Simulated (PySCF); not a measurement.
# C5H10OSi2+ (doublet): open-shell or spin-flip excitations

What do calculations give for the open-shell or spin-flip excitations of C5H10OSi2+ (doublet) (`CO[C+]1[CH][SiH2]C=C[SiH2]1`)?

Programs: PySCF 2.14.0, with routines of our own; each step states its level. All values are computed. Atoms count from 0.

### 1 The starting structure

18 atoms, charge 1, multiplicity 2; geometry from: GFN2-xTB.

### 2 Open-shell or spin-flip excitations: unrestricted TDA PBE0/def2-SVP

What the job is given:

```
{"job": {"kind": "uabs", "xc": "PBE0", "basis": "def2-SVP", "nstates": 10, "tda": true}, "charge": 1, "multiplicity": 2}
C      2.931458    -0.610491     0.406216
O      1.982577     0.435251     0.255965
C      0.717927     0.150076     0.021846
C      0.158516    -1.005550    -0.356886
Si    -1.675157    -1.433212    -0.289295
C     -2.495579     0.287086    -0.508368
C     -1.961511     1.455534    -0.225355
Si    -0.199800     1.836934     0.376026
H      3.100258    -1.105423    -0.554480
H      2.592947    -1.347171     1.137939
H      3.852608    -0.140593     0.744054
H      0.784737    -1.757540    -0.824652
H     -2.027676    -2.324554    -1.389434
H     -2.054718    -1.908003     1.042543
H     -3.513911     0.207200    -0.868147
H     -2.554331     2.357860    -0.339493
H      0.460697     2.836462    -0.455922
H     -0.107802     2.072451     1.815786
```

With the program's defaults for keys left out, this is: unrestricted TDA PBE0/def2-SVP, vertical, gas phase, core orbitals frozen in the response.

Run with:

```bash
$ OMP_NUM_THREADS=1 python excited_run.py task.json out
```

One launch serves the whole session: the jobs run in the order shown.

What it wrote:

```text
coarse grid: 15968 points
cycle   1  E = -849.2815074917  dE =  1.149e+00  |g| = 3.203e-01  |ddm| = 3.092e+00
cycle   2  E = -849.2339245803  dE =  4.758e-02  |g| = 4.646e-01  |ddm| = 7.442e-01
cycle   3  E = -849.3296055658  dE = -9.568e-02  |g| = 8.661e-02  |ddm| = 4.636e-01
cycle   4  E = -849.3325685147  dE = -2.963e-03  |g| = 3.636e-02  |ddm| = 1.042e-01
cycle   5  E = -849.3333033153  dE = -7.348e-04  |g| = 1.104e-02  |ddm| = 5.015e-02
cycle   6  E = -849.3334233609  dE = -1.200e-04  |g| = 7.027e-03  |ddm| = 2.525e-02
cycle   7  E = -849.3334663951  dE = -4.303e-05  |g| = 2.393e-03  |ddm| = 1.066e-02
cycle   8  E = -849.3334853679  dE = -1.897e-05  |g| = 2.271e-03  |ddm| = 1.281e-02
cycle   9  E = -849.3334912314  dE = -5.863e-06  |g| = 7.349e-04  |ddm| = 5.853e-03
final grid: 144824 points
cycle  10  E = -849.4510730334  dE = -1.903e-05  |g| = 7.773e-03  |ddm| = 2.128e-02
cycle  11  E = -849.4510232458  dE =  4.979e-05  |g| = 1.366e-02  |ddm| = 1.606e-02
cycle  12  E = -849.4510978130  dE = -7.457e-05  |g| = 1.604e-03  |ddm| = 1.131e-02
cycle  13  E = -849.4510991176  dE = -1.305e-06  |g| = 1.983e-04  |ddm| = 1.731e-03
cycle  14  E = -849.4510991454  dE = -2.781e-08  |g| = 1.472e-04  |ddm| = 3.970e-04
cycle  15  E = -849.4510991637  dE = -1.830e-08  |g| = 5.954e-05  |ddm| = 2.204e-04
cycle  16  E = -849.4510991719  dE = -8.112e-09  |g| = 3.389e-05  |ddm| = 2.391e-04
cycle  17  E = -849.4510991735  dE = -1.674e-09  |g| = 2.365e-05  |ddm| = 1.102e-04
cycle  18  E = -849.4510991742  dE = -6.767e-10  |g| = 3.683e-06  |ddm| = 7.646e-05
converged SCF energy = -849.4510991742

Static polarisability (au): isotropic 114.649, principal 68.095 119.227 156.625

<S^2> of the reference = 0.7601 (exact 0.7500)

Excitations
state   eV       nm        f      <S^2>   main configurations
  1   1.1805   1050.3   0.00116   0.769   Hb->Lb 0.79, H-1b->Lb 0.20
  2   1.4550    852.1   0.04383   0.765   H-1b->Lb 0.72, Hb->Lb 0.19
  3   2.4227    511.8   0.02402   0.782   H-2b->Lb 0.86
  4   2.8298    438.1   0.00906   0.771   H-4b->Lb 0.40, H-3b->Lb 0.39, H-6b->Lb 0.15
  5   3.2823    377.7   0.01054   0.782   H-3b->Lb 0.56, H-4b->Lb 0.35
  6   3.4662    357.7   0.00060   0.777   H-5b->Lb 0.97
  7   3.6189    342.6   0.05404   0.784   H-6b->Lb 0.69, H-4b->Lb 0.22
  8   4.1971    295.4   0.00312   2.073   H-1a->L+1a 0.19, Hb->L+2b 0.18, H-8b->Lb 0.16, H-7b->Lb 0.16
  9   4.2181    293.9   0.00312   1.430   H-7b->Lb 0.41, H-8b->Lb 0.21, Hb->L+2b 0.11, H-1a->L+1a 0.10
 10   4.3351    286.0   0.01414   0.838   H-8b->Lb 0.57, H-7b->Lb 0.34
```

It took 3.1 min on 1 thread of Intel Xeon at 2.50GHz, shared host; peak memory 0.66 GiB.

Key values:

```csv
quantity,value
⟨S²⟩,0.760
```

Löwdin spin populations:

C0 0.00; O1 0.21; C2 0.11; C3 0.46; Si4 0.01; C5 0.06; C6 0.02; Si7 0.04; H8 0.01; H9 0.01; H10 0.00; H11 0.01; H12 0.00; H13 0.02; H14 0.01; H15 0.02; H16 0.00; H17 0.00

### 3 Open-shell or spin-flip excitations: unrestricted TDA PBE0/def2-SVP in acetonitrile

Settings changed since step 2:

```diff
@@ -1,2 +1,2 @@
-{"job": {"kind": "uabs", "xc": "PBE0", "basis": "def2-SVP", "nstates": 10, "tda": true}, "charge": 1, "multiplicity": 2}
+{"job": {"kind": "uabs", "xc": "PBE0", "basis": "def2-SVP", "nstates": 10, "tda": true, "solvent": "acetonitrile", "pol": false}, "charge": 1, "multiplicity": 2}
 C      2.931458    -0.610491     0.406216
```

Level: unrestricted TDA PBE0/def2-SVP, vertical, IEF-PCM acetonitrile (non-equilibrium linear response), core orbitals frozen in the response.

What it wrote:

```text
coarse grid: 15968 points
cycle   1  E = -849.3615644420  dE =  1.069e+00  |g| = 3.088e-01  |ddm| = 3.091e+00
cycle   2  E = -849.3287205831  dE =  3.284e-02  |g| = 4.302e-01  |ddm| = 6.457e-01
cycle   3  E = -849.4069193994  dE = -7.820e-02  |g| = 7.951e-02  |ddm| = 3.841e-01
cycle   4  E = -849.4093447685  dE = -2.425e-03  |g| = 3.482e-02  |ddm| = 9.430e-02
cycle   5  E = -849.4100756520  dE = -7.309e-04  |g| = 8.426e-03  |ddm| = 4.375e-02
cycle   6  E = -849.4102196709  dE = -1.440e-04  |g| = 5.789e-03  |ddm| = 2.688e-02
cycle   7  E = -849.4102724460  dE = -5.278e-05  |g| = 2.499e-03  |ddm| = 1.463e-02
cycle   8  E = -849.4102981974  dE = -2.575e-05  |g| = 1.191e-03  |ddm| = 1.654e-02
cycle   9  E = -849.4103004852  dE = -2.288e-06  |g| = 6.902e-04  |ddm| = 3.843e-03
final grid: 144824 points
cycle  10  E = -849.5278397467  dE = -1.877e-05  |g| = 7.814e-03  |ddm| = 2.105e-02
cycle  11  E = -849.5277950482  dE =  4.470e-05  |g| = 1.332e-02  |ddm| = 1.552e-02
cycle  12  E = -849.5278652799  dE = -7.023e-05  |g| = 1.427e-03  |ddm| = 1.017e-02
cycle  13  E = -849.5278662853  dE = -1.005e-06  |g| = 1.710e-04  |ddm| = 1.396e-03
cycle  14  E = -849.5278663088  dE = -2.351e-08  |g| = 1.060e-04  |ddm| = 3.204e-04
cycle  15  E = -849.5278663203  dE = -1.151e-08  |g| = 4.896e-05  |ddm| = 1.838e-04
cycle  16  E = -849.5278663253  dE = -4.970e-09  |g| = 2.821e-05  |ddm| = 1.727e-04
cycle  17  E = -849.5278663265  dE = -1.200e-09  |g| = 1.649e-05  |ddm| = 8.837e-05
cycle  18  E = -849.5278663269  dE = -3.538e-10  |g| = 2.324e-06  |ddm| = 5.272e-05
converged SCF energy = -849.5278663269

<S^2> of the reference = 0.7604 (exact 0.7500)

Excitations
state   eV       nm        f      <S^2>   main configurations
  1   1.5583    795.6   0.02521   0.770   H-1b->Lb 0.89
  2   1.5678    790.8   0.01387   0.771   Hb->Lb 0.94
  3   2.5517    485.9   0.02823   0.788   H-2b->Lb 0.85
  4   2.9047    426.8   0.00739   0.774   H-3b->Lb 0.62, H-4b->Lb 0.21
  5   3.4879    355.5   0.02709   0.795   H-4b->Lb 0.48, H-3b->Lb 0.31, H-6b->Lb 0.14
  6   3.7806    327.9   0.00803   0.781   H-5b->Lb 0.88
  7   3.8440    322.5   0.04174   0.796   H-6b->Lb 0.65, H-4b->Lb 0.21, H-5b->Lb 0.09
  8   4.2182    293.9   0.00630   2.157   H-1a->L+1a 0.27, H-8b->Lb 0.20, Hb->L+2b 0.12, Hb->L+1b 0.11
  9   4.2413    292.3   0.01135   1.362   H-8b->Lb 0.46, H-7b->Lb 0.20, H-1a->L+1a 0.10
 10   4.3883    282.5   0.00402   0.811   H-7b->Lb 0.64, H-8b->Lb 0.27
```

It took 2.1 min on 1 thread of Intel Xeon at 2.50GHz, shared host; peak memory 0.82 GiB.

In short:

```csv
quantity,value
⟨S²⟩,0.760
```

### 4 Summary of results

| quantity | value |
| --- | --- |
| lowest and brightest state of nearly pure spin, of 10 (step 2, unrestricted TDA PBE0/def2-SVP) | 1.18 eV; 3.62 eV, f = 0.054 |
| lowest and brightest state of nearly pure spin, of 10 (step 3, unrestricted TDA PBE0/def2-SVP in acetonitrile) | 1.56 eV; 3.84 eV, f = 0.042 |

**Reading.** States whose ⟨S²⟩ lies well above the reference's are mixtures of spin states, an artefact of the unrestricted response, and are left out of the summary. The lowest state of nearly pure spin runs from 1.18 to 1.56 eV over the runs.
